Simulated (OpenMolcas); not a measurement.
# C: a chain of runs

Aim: a series of 9 runs (ROHF/cc-pVDZ, CASSCF(4,4)/cc-pVDZ, CASPT2(4,4)/cc-pVDZ, CASPT2[IPEA 0](4,4)/cc-pVDZ, SC-NEVPT2(4,4)/cc-pVDZ, PC-NEVPT2(4,4)/cc-pVDZ, MC-PDFT[tPBE](4,4)/cc-pVDZ, MC-PDFT[ftPBE](4,4)/cc-pVDZ, and more) of C. 

The calculation is run with OpenMolcas 26.06.

71 further runs of the same task are left out: 71 set aside as unsound or not needed.

### Step 1. A single-point energy at ROHF/cc-pVDZ (run 1)

step1.input reads:

```
* C Hartree-Fock
>>> EXPORT MOLCAS_PRINT=2
&GATEWAY
BASLIB=$CurrDir
COORD
1
angstrom
C        0.000000       0.000000       0.000000
BASIS=cc-pVDZ
GROUP=NoSym
&SEWARD
&SCF
UHF
SPIN=3
PRORBITALS=1 2
&RASSCF
FILEORB=$Project.UnaOrb
SPIN=3
NACTEL=2 0 0
INACTIVE=2
RAS2=2
OUTORBITALS=Canonical
ORBLISTING=Nothing
```

The basis set cc-pVDZ is read from a file made from the Basis Set Exchange's data (not shown).

Command:

```console
$ export MOLCAS_MEM=1860
$ pymolcas step1.input > step1.log
```

Log, cut to the lines that bear on the results:

```text
--- Start Module: gateway ---
[...]
--- Stop Module: gateway /rc=_RC_ALL_IS_WELL_ ---
[...]
      Basis functions           14
[...]
--- Start Module: scf ---
[...]
       Convergence after  19 Iterations
[...]
::    Total SCF energy                                -37.6865444373
[...]
      Total spin, S                                     1.0021033838
[...]
--- Stop Module: scf /rc=_RC_ALL_IS_WELL_ ---
--- Start Module: rasscf ---
[...]
      Number of active orbitals                  2
[...]
      Spin quantum number                      1.0
[...]
      Active orbitals                            2
[...]
      Number of CSFs                             1
[...]
      Number of root(s) required                 1
[...]
      Convergence after  7 iterations
[...]
      printout of CI-coefficients larger than  0.05 for root  1
      energy=     -37.682418
      conf/sym  11     Coeff  Weight
             1  uu   1.00000 1.00000
      Natural orbitals and occupation numbers for root  1
      sym 1:   1.000000   1.000000
      ************************************************************************************************************************
      *                                                    Final results                                                     *
[...]
::    RASSCF root number  1 Total energy:    -37.68241788
[...]
      Total electronic charge=    6.000000
      Total            charge=   -0.000000
[...]
      Dipole Moment (debye):
      Origin of the operator (angstrom)=    0.0000    0.0000    0.0000
                   X= -1.4917E-16               Y=  1.3042E-17               Z= -1.1642E-16           Total=  1.8967E-16
      Quadrupole Moment (debye*angstrom):
[...]
--- Stop Module: rasscf /rc=_RC_ALL_IS_WELL_ ---
[...]
```

It took 1.6 s on 1 thread of Intel Xeon 6975P-C (Granite Rapids), shared host; peak memory 0.37 GiB.

### Step 2. The C atom: a single-point energy at CASSCF(4,4)/cc-pVDZ (run 2)

step2.input reads:

```
>>> EXPORT MOLCAS_PRINT=2

&GATEWAY
 BASLIB = $CurrDir
 COORD
 1
 angstrom
 C        0.000000       0.000000       0.000000
 BASIS = cc-pVDZ
 GROUP = NoSym

&SEWARD

&RASSCF
 FILEORB = $CurrDir/step1.RasOrb
 SPIN = 3
 NACTEL = 4 0 0
 INACTIVE = 1
 RAS2 = 4
 ORBLISTING = Nothing
 ORBAPPEAR = Compact
```

The basis set cc-pVDZ is read from a file made from the Basis Set Exchange's data (not shown).

Run the same way, it converges to -37.70109 Eh (log not shown).

### Step 3. The C atom: the energy at CASPT2(4,4)/cc-pVDZ (run 3)

step3.inp reads:

```
&GATEWAY
 BASLIB = $CurrDir
 COORD
 1
 angstrom
 C        0.000000       0.000000       0.000000
 BASIS = cc-pVDZ
 GROUP = NoSym

&SEWARD

&RASSCF
 FILEORB = $CurrDir/step2.RasOrb
 SPIN = 3
 NACTEL = 4 0 0
 INACTIVE = 1
 RAS2 = 4
 ORBLISTING = Nothing
 ORBAPPEAR = Compact

&CASPT2
 IPEA = 0.25
 IMAGINARY = 0.1
 FROZEN = 1
```

The basis set cc-pVDZ is read from a file made from the Basis Set Exchange's data (not shown).

Command:

```console
$ export MOLCAS_MEM=1860
$ pymolcas step3.inp > step3.log
```

Log, cut to the lines that bear on the results:

```text
--- Start Module: gateway ---
[...]
--- Stop Module: gateway /rc=_RC_ALL_IS_WELL_ ---
[...]
      Basis functions           14
[...]
--- Start Module: rasscf ---
[...]
      Number of active orbitals                  4
[...]
      Spin quantum number                      1.0
[...]
      Active orbitals                            4
[...]
      Number of CSFs                            15
[...]
      Number of root(s) required                 1
[...]
      Convergence after  4 iterations
[...]
      printout of CI-coefficients larger than  0.05 for root  1
      energy=     -37.701087
      conf/sym  1111     Coeff  Weight
             1  2uu0  -0.98864 0.97741
            15  0uu2   0.15031 0.02259
      Natural orbitals and occupation numbers for root  1
      sym 1:   1.954816   1.000000   1.000000   0.045184
      ************************************************************************************************************************
      *                                                    Final results                                                     *
[...]
::    RASSCF root number  1 Total energy:    -37.70108663
[...]
      Total electronic charge=    6.000000
      Total            charge=   -0.000000
[...]
      Dipole Moment (debye):
      Origin of the operator (angstrom)=    0.0000    0.0000    0.0000
                   X= -1.4852E-16               Y=  1.6231E-17               Z= -1.1534E-16           Total=  1.8875E-16
      Quadrupole Moment (debye*angstrom):
[...]
--- Stop Module: rasscf /rc=_RC_ALL_IS_WELL_ ---
--- Start Module: caspt2 ---
[...]
 ###    WARNING: User changed nr of frozen orbitals.                         ###
 ###############################################################################
[...]
      E2 (Variational):          -0.0463171166
      Total energy:             -37.7474037486
[...]
      Reference weight:           0.98196
[...]
::    CASPT2 Root  1     Total energy:    -37.74740375
[...]
--- Stop Module: caspt2 /rc=_RC_ALL_IS_WELL_ ---
[...]
```

Run time: 1.4 s. Hardware: 1 thread of Intel Xeon 6975P-C (Granite Rapids), shared host; peak memory 0.37 GiB.

Runs 4 to 8 aren't shown in full; the table further down has their settings and results.

### Step 4. The C atom: a single-point energy at MRCI(4,4)/cc-pVDZ (run 9)

step9.inp reads:

```
* C MRCI

&GATEWAY
 BasLib = $CurrDir
 Coord
 1
 angstrom
 C        0.000000       0.000000       0.000000
 Basis = cc-pVDZ
 Group = NoSym

&SEWARD

&RASSCF
 FileOrb = $CurrDir/step2.RasOrb
 Spin = 3
 Nactel = 4 0 0
 Inactive = 1
 Ras2 = 4
 OrbListing = Nothing
 OrbAppear = Compact

&MOTRA
 LumOrb
 Frozen = 1

&GUGA
 Electrons = 4
 Spin = 3
 Inactive = 0
 Active = 4
 CIAll = 1

&MRCI
 SDCI
```

The basis set cc-pVDZ is read from a file made from the Basis Set Exchange's data (not shown).

Command:

```console
$ export MOLCAS_MEM=1860
$ pymolcas step9.inp > step9.log
```

Log, cut to the lines that bear on the results:

```text
--- Start Module: gateway ---
[...]
--- Stop Module: gateway /rc=_RC_ALL_IS_WELL_ ---
[...]
      Basis functions           14
[...]
      Number of active orbitals                  4
[...]
      Spin quantum number                      1.0
[...]
      Active orbitals                            4
[...]
      Number of CSFs                            15
[...]
      Number of root(s) required                 1
[...]
      Convergence after  4 iterations
[...]
      printout of CI-coefficients larger than  0.05 for root  1
      energy=     -37.701087
      conf/sym  1111     Coeff  Weight
             1  2uu0  -0.98864 0.97741
            15  0uu2   0.15031 0.02259
      Natural orbitals and occupation numbers for root  1
      sym 1:   1.954816   1.000000   1.000000   0.045184
      ************************************************************************************************************************
      *                                                    Final results                                                     *
[...]
::    RASSCF root number  1 Total energy:    -37.70108663
[...]
      Dipole Moment (debye):
      Origin of the operator (angstrom)=    0.0000    0.0000    0.0000
                   X= -1.4852E-16               Y=  1.6231E-17               Z= -1.1534E-16           Total=  1.8875E-16
      Quadrupole Moment (debye*angstrom):
[...]
      *** WARNING: Default frozen orbitals is overwritten by user input.
      *** Default values:   1
[...]
--- Start Module: guga ---
[...]
--- Stop Module: guga /rc=_RC_ALL_IS_WELL_ ---
--- Start Module: mrci ---
[...]
       (But an ACPF correction will be computed)
       USE THE DEFAULT ACPF G-VALUE GFAC=  0.50000000000000000
[...]
                      CI ENERGY:   -37.76032724
[...]
                ACPF CORRECTION:    -0.00088561
[...]
      Total electronic charge=    6.000000
      Total            charge=    0.000000
[...]
     ACPF CORRECTION:     -0.00088561
[...]
  CI State   1     Total energy:    -37.76032724     QDav:     -0.00179810     QACPF:     -0.00088561
[...]
--- Stop Module: mrci /rc=_RC_ALL_IS_WELL_ ---
[...]
```

It took 1.4 s on 1 thread of Intel Xeon 6975P-C (Granite Rapids), shared host; peak memory 0.37 GiB.

### Step 5. Overview of the runs

```
run                        level   active rule  inactive  energy (Eh)  dipole moment (D) of the reference  wall time
  1                 ROHF/cc-pVDZ             –         –   -37.682418                                0.00      1.6 s
  2          CASSCF(4,4)/cc-pVDZ  full valence         1   -37.701087                                0.00      1.4 s
  3          CASPT2(4,4)/cc-pVDZ  full valence         1   -37.747404                                0.00      1.4 s
  4  CASPT2[IPEA 0](4,4)/cc-pVDZ  full valence         1   -37.752602                                0.00      1.2 s
  5       SC-NEVPT2(4,4)/cc-pVDZ  full valence         1   -37.746556                                0.00      1.2 s
  6       PC-NEVPT2(4,4)/cc-pVDZ  full valence         1   -37.746648                                0.00      1.4 s
  7   MC-PDFT[tPBE](4,4)/cc-pVDZ  full valence         1   -37.788349                                0.00      1.4 s
  8  MC-PDFT[ftPBE](4,4)/cc-pVDZ  full valence         1   -37.799769                                0.00      1.2 s
  9            MRCI(4,4)/cc-pVDZ  full valence         1   -37.760327                                0.00      1.4 s
```

### Step 6. Summary of results

| quantity | value |
| --- | --- |
| C atom, run 9: total energy | -37.76033 Eh |
| C atom, run 9: dipole moment (CASSCF density) | 0.00 D |

Below the ROHF energy at the same shape and in the same basis (cc-pVDZ): CASSCF(4,4) -18.7 mEh; CASPT2(4,4) -65.0 mEh; CASPT2[IPEA 0](4,4) -70.2 mEh; SC-NEVPT2(4,4) -64.1 mEh; PC-NEVPT2(4,4) -64.2 mEh; MRCI(4,4) -77.9 mEh. Active-space methods hold only the correlation inside their space unless a perturbation or CI step follows. All runs together took 12 s, the longest 1.6 s.
